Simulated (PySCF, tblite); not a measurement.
# C2H14GeSSi3: geometry, infrared bands and NMR shifts

Aim: predict the infrared bands and NMR shifts of C2H14GeSSi3 (`CS[Si@H](C)[GeH2][SiH2][SiH3]`).

The runs use tblite 0.8.0 and PySCF 2.14.0, with density-fitted response routines of our own; the level of theory stands in each step. All values are computed, except where a source is named. Atoms count from 0, in the outputs and in this text.

### 1 The molecule as given

21 atoms, charge 0, multiplicity 1; geometry from: force field or distance geometry start.

Bonds of the start (Å): C0–S1 1.80, S1–Si2 2.16, Si2–C3 1.86, Si2–Ge4 2.30, Ge4–Si5 2.30, Si5–Si6 2.24, C0–H7 1.11, C0–H8 1.11, C0–H9 1.11, Si2–H10 1.48, C3–H11 1.11, C3–H12 1.12, C3–H13 1.12, Ge4–H14 1.54, Ge4–H15 1.55, Si5–H16 1.47, Si5–H17 1.47, Si6–H18 1.47, Si6–H19 1.48, Si6–H20 1.46.

### 2 Geometry optimisation with GFN2-xTB

The job: settings as JSON, then the geometry in Å.

```
{"job": {"kind": "relax", "xc": "GFN2-xTB", "basis": "xTB"}, "charge": 0, "multiplicity": 1}
C     -1.829800     2.562700    -1.124900
S     -0.199400     1.845400    -0.847900
Si    -0.886200    -0.199100    -0.847700
C     -1.856000    -0.547000     0.701200
Ge     0.921400    -1.620700    -0.943200
Si     1.914400    -1.716600     1.130400
Si     2.375600     0.357300     1.828800
H     -2.510200     2.332400    -0.274400
H     -2.263200     2.181800    -2.073000
H     -1.741100     3.666500    -1.192300
H     -1.751700    -0.424200    -2.028400
H     -2.775800     0.065100     0.739800
H     -1.228400    -0.323500     1.602200
H     -2.133900    -1.627600     0.725400
H      0.443600    -3.029200    -1.351100
H      1.934200    -1.085000    -1.981800
H      3.164300    -2.491500     1.049400
H      0.996200    -2.360700     2.083300
H      1.116800     1.099700     2.008400
H      3.090600     0.293400     3.124400
H      3.209900     1.037900     0.836800
```

Command:

```bash
$ OMP_NUM_THREADS=1 python probes_run.py task.json out
```

The driver reads the jobs from task.json and runs them one after another.

The program printed:

```text
step      E/eV     max force
  0    -592.49105    1.240
  1    -592.60761    0.526
  2    -592.65451    0.460
  3    -592.68065    0.448
  4    -592.72711    0.414
  5    -592.75835    0.395
  6    -592.78791    0.490
  7    -592.80783    0.420
  8    -592.82278    0.253
  9    -592.83225    0.252
 10    -592.83763    0.167
 11    -592.84127    0.163
 12    -592.84450    0.134
 13    -592.84766    0.140
 14    -592.85040    0.118
 15    -592.85217    0.076
 16    -592.85327    0.082
 17    -592.85418    0.078
 18    -592.85516    0.086
 19    -592.85621    0.099
 20    -592.85728    0.092
 21    -592.85847    0.105
 22    -592.86012    0.120
 23    -592.86227    0.137
 24    -592.86424    0.119
 25    -592.86549    0.076
 26    -592.86634    0.060
 27    -592.86717    0.097
 28    -592.86828    0.139
 29    -592.86954    0.126
 30    -592.87059    0.069
 31    -592.87136    0.065
 32    -592.87215    0.092
 33    -592.87315    0.126
 34    -592.87425    0.112
 35    -592.87524    0.086
 36    -592.87601    0.057
 37    -592.87665    0.075
 38    -592.87724    0.078
 39    -592.87776    0.062
 40    -592.87823    0.056
 41    -592.87867    0.043
 42    -592.87908    0.049
 43    -592.87950    0.042
 44    -592.87995    0.047
 45    -592.88050    0.055
 46    -592.88114    0.063
 47    -592.88171    0.054
 48    -592.88214    0.046
 49    -592.88249    0.046
 50    -592.88291    0.047
 51    -592.88351    0.063
 52    -592.88424    0.073
 53    -592.88494    0.058
 54    -592.88548    0.054
 55    -592.88591    0.050
 56    -592.88633    0.056
 57    -592.88672    0.048
 58    -592.88702    0.036
 59    -592.88725    0.032
 60    -592.88748    0.047
 61    -592.88776    0.053
 62    -592.88806    0.043
 63    -592.88833    0.032
 64    -592.88852    0.034
 65    -592.88870    0.048
 66    -592.88893    0.050
 67    -592.88922    0.037
 68    -592.88954    0.037
 69    -592.88981    0.036
 70    -592.89002    0.035
 71    -592.89018    0.026
 72    -592.89031    0.028
 73    -592.89042    0.029
 74    -592.89054    0.029
 75    -592.89070    0.040
 76    -592.89089    0.038
 77    -592.89106    0.036
 78    -592.89120    0.033
 79    -592.89134    0.028
 80    -592.89150    0.039
 81    -592.89168    0.029
 82    -592.89183    0.030
 83    -592.89197    0.032
 84    -592.89218    0.049
 85    -592.89248    0.065
 86    -592.89280    0.051
 87    -592.89300    0.023
 88    -592.89309    0.021
 89    -592.89315    0.021
 90    -592.89326    0.028
 91    -592.89340    0.029
 92    -592.89356    0.027
 93    -592.89368    0.022
 94    -592.89377    0.022
 95    -592.89385    0.019
 96    -592.89391    0.015
 97    -592.89398    0.017
 98    -592.89405    0.016
 99    -592.89412    0.020
100    -592.89419    0.020
101    -592.89425    0.019
102    -592.89432    0.021
103    -592.89441    0.019
104    -592.89451    0.023
105    -592.89459    0.021
106    -592.89464    0.017
107    -592.89467    0.018
108    -592.89471    0.016
109    -592.89475    0.012
110    -592.89476    0.009
```

Relaxation path: (not every step is listed)

| step | energy from step 0 (eV) | largest force (eV/Å) |
| --- | --- | --- |
| 0 | 0.0000 | 1.2400 |
| 1 | -0.1166 | 0.5261 |
| 2 | -0.1635 | 0.4598 |
| 3 | -0.1896 | 0.4475 |
| 4 | -0.2361 | 0.4140 |
| 5 | -0.2673 | 0.3953 |
| 6 | -0.2969 | 0.4900 |
| 7 | -0.3168 | 0.4202 |
| 8 | -0.3317 | 0.2534 |
| 17 | -0.3631 | 0.0779 |
| 26 | -0.3753 | 0.0604 |
| 35 | -0.3842 | 0.0858 |
| 44 | -0.3889 | 0.0473 |
| 53 | -0.3939 | 0.0584 |
| 62 | -0.3970 | 0.0431 |
| 71 | -0.3991 | 0.0265 |
| 80 | -0.4004 | 0.0395 |
| 89 | -0.4021 | 0.0212 |
| 98 | -0.4030 | 0.0156 |
| 105 | -0.4035 | 0.0212 |
| 106 | -0.4036 | 0.0166 |
| 107 | -0.4036 | 0.0177 |
| 108 | -0.4037 | 0.0158 |
| 109 | -0.4037 | 0.0120 |
| 110 | -0.4037 | 0.0095 |

Distances of close pairs at the start and the end, largest changes first:

| bond | before (Å) | after (Å) | change (Å) |
| --- | --- | --- | --- |
| Si5–Si6 | 2.236 | 2.319 | +0.083 |
| Ge4–Si5 | 2.301 | 2.361 | +0.060 |
| Si2–C3 | 1.860 | 1.905 | +0.045 |
| Si2–Ge4 | 2.302 | 2.340 | +0.039 |
| Ge4–H15 | 1.546 | 1.511 | -0.035 |
| C3–H12 | 1.121 | 1.088 | -0.032 |
| C3–H13 | 1.116 | 1.086 | -0.030 |
| C0–H7 | 1.113 | 1.086 | -0.028 |

The final coordinates are the input of the step that follows.

### 3 Harmonic vibrations with GFN2-xTB

The job: settings as JSON, then the geometry in Å.

```
{"job": {"kind": "ir", "xc": "GFN2-xTB", "basis": "xTB"}, "charge": 0, "multiplicity": 1}
C     -1.874683     2.620069    -1.067395
S     -0.288556     1.737834    -1.097970
Si    -0.991429    -0.296321    -1.015631
C     -2.129478    -0.500472     0.498188
Ge     0.897928    -1.661735    -0.808196
Si     2.190110    -1.728790     1.166991
Si     2.576173     0.397093     2.009096
H     -2.330881     2.512693    -0.088254
H     -2.527328     2.223383    -1.838823
H     -1.662193     3.665815    -1.263147
H     -1.814869    -0.468254    -2.222204
H     -3.065315     0.040230     0.386635
H     -1.643663    -0.138560     1.402148
H     -2.372075    -1.548517     0.650385
H      0.389256    -3.044344    -1.173771
H      1.778442    -1.413511    -2.010907
H      3.423469    -2.476543     0.884212
H      1.459228    -2.581020     2.119006
H      1.317684     1.095959     2.286859
H      3.318962     0.356214     3.271583
H      3.340295     1.225719     1.076562
```

The program printed:

```text
mode    cm-1     km/mol
  1     -21.0      0.17
  2       8.5      1.24
  3      26.1      0.52
  4      34.3      0.67
  5      53.5      2.16
  6      75.0      2.82
  7      95.1      2.47
  8     107.1      0.26
  9     128.8      1.77
 10     152.2      2.23
 11     174.3      3.11
 12     187.3      3.04
 13     247.4     17.34
 14     312.4     11.54
 15     328.7     21.92
 16     371.0     17.58
 17     442.0     13.24
 18     448.1     11.68
 19     464.6     13.02
 20     499.0     44.16
 21     540.3     28.60
 22     563.4    688.59
 23     605.9     99.41
 24     614.3    118.21
 25     635.7    114.81
 26     652.1    261.80
 27     727.7     14.70
 28     737.3     48.87
 29     775.5    439.43
 30     800.2    142.70
 31     807.2    267.44
 32     812.4    146.54
 33     815.1     47.80
 34     822.5    133.97
 35     896.0    237.58
 36     948.6      0.17
 37     957.5      4.96
 38    1323.1      4.39
 39    1364.2     14.07
 40    1456.6      3.66
 41    1463.0      6.98
 42    1478.2      0.48
 43    1485.8      0.64
 44    1851.2    454.23
 45    1932.3    461.13
 46    2161.6    244.68
 47    2166.9    340.19
 48    2178.8    205.20
 49    2228.4    371.62
 50    2234.6    295.25
 51    2256.8    283.87
 52    3012.9     23.33
 53    3027.7      5.30
 54    3029.7     32.09
 55    3032.2     11.50
 56    3033.3      8.49
 57    3056.3      2.74
```

Which atoms move in the most intense modes:

| cm⁻¹ | km/mol | atoms |
| --- | --- | --- |
| 563 | 688.6 | H10 33 %, H16 31 %, H15 16 % |
| 776 | 439.4 | H20 26 %, H18 22 %, H19 22 %, H17 10 % |
| 1851 | 454.2 | H14 78 %, H15 21 % |
| 1932 | 461.1 | H15 77 %, H14 21 % |
| 2167 | 340.2 | H10 83 %, H17 13 % |
| 2228 | 371.6 | H18 92 % |
| 2235 | 295.2 | H19 95 % |
| 2257 | 283.9 | H20 96 % |

### 4 Shielding tensors: PBE0/pcSseg-1

Settings changed since step 3:

```diff
@@ -1,2 +1,2 @@
-{"job": {"kind": "ir", "xc": "GFN2-xTB", "basis": "xTB"}, "charge": 0, "multiplicity": 1}
+{"job": {"kind": "nmr", "xc": "PBE0", "basis": "pcSseg-1"}, "charge": 0, "multiplicity": 1}
 C     -1.874683     2.620069    -1.067395
```

Level: GIAO PBE0/pcSseg-1 NMR shielding, non-relativistic, gas phase.

The program printed:

```text
coarse grid: 77936 points
cycle   1  E = -3427.1211318810  dE = -5.463e-01  |g| = 8.953e-01  |ddm| = 4.177e+00
cycle   2  E = -3427.1044628572  dE =  1.667e-02  |g| = 8.825e-01  |ddm| = 1.082e+00
cycle   3  E = -3427.1905604947  dE = -8.610e-02  |g| = 9.474e-02  |ddm| = 6.818e-01
cycle   4  E = -3427.1920817746  dE = -1.521e-03  |g| = 2.633e-02  |ddm| = 1.390e-01
cycle   5  E = -3427.1923010206  dE = -2.192e-04  |g| = 6.244e-03  |ddm| = 4.404e-02
cycle   6  E = -3427.1923102209  dE = -9.200e-06  |g| = 1.457e-03  |ddm| = 6.922e-03
final grid: 158192 points
cycle   7  E = -3427.1923496249  dE =  1.872e-08  |g| = 1.666e-03  |ddm| = 4.116e-03
cycle   8  E = -3427.1923492672  dE =  3.577e-07  |g| = 2.117e-03  |ddm| = 3.463e-03
cycle   9  E = -3427.1923503460  dE = -1.079e-06  |g| = 1.340e-04  |ddm| = 1.852e-03
cycle  10  E = -3427.1923503515  dE = -5.481e-09  |g| = 2.477e-05  |ddm| = 2.438e-04
cycle  11  E = -3427.1923503516  dE = -1.182e-10  |g| = 4.590e-06  |ddm| = 2.778e-05
converged SCF energy = -3427.1923503516

GIAO shielding tensors (ppm)
atom      isotropic    diamagn.    paramagn.     s11        s22        s33       span
  0 C      171.246     251.810     -80.564    158.333    165.059    190.347     32.014
  1 S      685.100    1061.565    -376.465    610.822    619.482    824.995    214.173
  2 Si     356.955     881.640    -524.685    312.919    356.232    401.714     88.795
  3 C      187.687     256.116     -68.429    174.063    191.436    197.562     23.498
  4 Ge    1734.069    2760.925   -1026.856   1703.459   1731.127   1767.620     64.161
  5 Si     469.370     881.250    -411.881    453.020    470.628    484.460     31.440
  6 Si     462.768     880.204    -417.435    455.004    461.054    472.247     17.243
  7 H       29.476      31.372      -1.897     23.161     28.672     36.594     13.433
  8 H       29.911      29.489       0.422     24.642     27.480     37.611     12.969
  9 H       29.541      29.111       0.429     23.358     26.427     38.837     15.479
 10 H       26.512      30.109      -3.597     22.938     24.365     32.232      9.295
 11 H       30.850      30.964      -0.115     25.293     29.161     38.096     12.803
 12 H       31.613      33.962      -2.349     27.530     30.088     37.221      9.690
 13 H       31.456      31.553      -0.097     26.390     29.382     38.597     12.207
 14 H       28.446      30.980      -2.534     21.305     22.852     41.180     19.875
 15 H       28.582      31.483      -2.901     21.623     23.183     40.940     19.317
 16 H       28.075      28.746      -0.672     23.584     25.485     35.155     11.571
 17 H       28.121      29.334      -1.213     24.077     25.960     34.326     10.249
 18 H       28.000      30.345      -2.345     23.640     28.106     32.253      8.613
 19 H       28.104      28.332      -0.228     24.152     25.176     34.985     10.833
 20 H       28.149      29.640      -1.490     24.632     26.669     33.148      8.516
```

Run time: 2.9 min. Hardware: 1 thread of Intel Xeon at 2.50GHz, shared host; peak memory 1.2 GiB.

Shifts follow as δ = σ(reference) − σ, with reference shieldings (ppm) from runs at the same level and on the same kind of geometry: 1H TMS 31.72, 13C TMS 186.9, 29Si TMS 349.2, 33S CS2 504, 73Ge GeMe4 1331. The references are single molecules in the gas phase. Atoms listed in one row are averaged.

| atoms | environment | σ (ppm) | δ (ppm) |
| --- | --- | --- | --- |
| C0 | methyl carbon bonded to S | 171.2 | 15.7 |
| C3 | methyl carbon bonded to Si | 187.7 | -0.8 |
| H10 | hydrogen on a silicon bonded to C, Ge, S | 26.51 | 5.21 |
| H16 | hydrogen on a silicon bonded to Ge, Si | 28.07 | 3.64 |
| H18, H19, H20 | hydrogen on a silicon bonded to Si | 28.08 | 3.63 |
| H17 | hydrogen on a silicon bonded to Ge, Si | 28.12 | 3.60 |
| H14 | hydrogen on a germanium bonded to 2 Si | 28.45 | 3.27 |
| H15 | hydrogen on a germanium bonded to 2 Si | 28.58 | 3.14 |
| H7, H8, H9 | hydrogen on a methyl carbon bonded to S | 29.64 | 2.07 |
| H11, H12, H13 | hydrogen on a methyl carbon bonded to Si | 31.31 | 0.41 |
| S1 | sulfur bonded to C, Si | 685 | -181 |
| Si2 | silicon bonded to C, Ge, S, H | 357.0 | -7.8 |
| Si6 | silicon bonded to Si, 3 H | 462.8 | -113.6 |
| Si5 | silicon bonded to Ge, Si, 2 H | 469.4 | -120.2 |
| Ge4 | germanium bonded to 2 Si, 2 H | 1734 | -403 |

The run also stored atomic charges by several schemes (e):

| atoms | Mulliken | IAO | Hirshfeld | ESP fit |
| --- | --- | --- | --- | --- |
| C0 | -0.39 | -0.50 | -0.12 | -0.35 |
| S1 | -0.31 | -0.19 | -0.10 | -0.30 |
| Si2 | 0.60 | 0.59 | 0.25 | 0.38 |
| C3 | -0.62 | -0.71 | -0.22 | -0.41 |
| Ge4 | -0.43 | 0.04 | 0.13 | -0.02 |
| Si5 | 0.19 | 0.18 | 0.16 | 0.24 |
| Si6 | 0.21 | 0.30 | 0.21 | 0.15 |

Mayer bond orders: C0–S1 1.00, S1–Si2 0.98, Si2–C3 0.93, Si2–Ge4 0.90, Ge4–Si5 0.88, Si5–Si6 0.91.

### 5 Summary of results

| quantity | value |
| --- | --- |
| strongest single infrared mode (GFN2-xTB) | 563 cm⁻¹, 689 km/mol |
| zero-point energy (GFN2-xTB) | 86.7 kcal/mol |
| 13C shifts against TMS (PBE0/pcSseg-1) | 15.7, -0.8 ppm |
| 1H shifts against TMS (PBE0/pcSseg-1, means over atoms taken as alike) | 5.21, 3.64, 3.63, 3.60, 3.27, 3.14, 2.07, 0.41 ppm |
| 33S shifts against CS2 (PBE0/pcSseg-1) | -181 ppm |
| 29Si shifts against TMS (PBE0/pcSseg-1) | -7.8, -113.6, -120.2 ppm |
| 73Ge shifts against GeMe4 (PBE0/pcSseg-1) | -403 ppm |

**Reading.** Over 110 steps the energy fell by 0.404 eV; of the close pairs, Si5–Si6 changed most, 2.236 to 2.319 Å. The lowest mode is imaginary (21i cm⁻¹), so the xTB geometry is not a minimum. The strongest single mode, at 563 cm⁻¹, is carried by H10, H16, H15. GFN2-xTB is a fitted tight-binding method: band positions and strengths are rough. Its intensities can rank the bands wrongly. At PBE0/pcSseg-1: The widest tensor belongs to S1: span 214 ppm, with a paramagnetic part of -376 ppm. Spin-orbit coupling is left out, which matters for shieldings and couplings at and beside the heavy atoms.
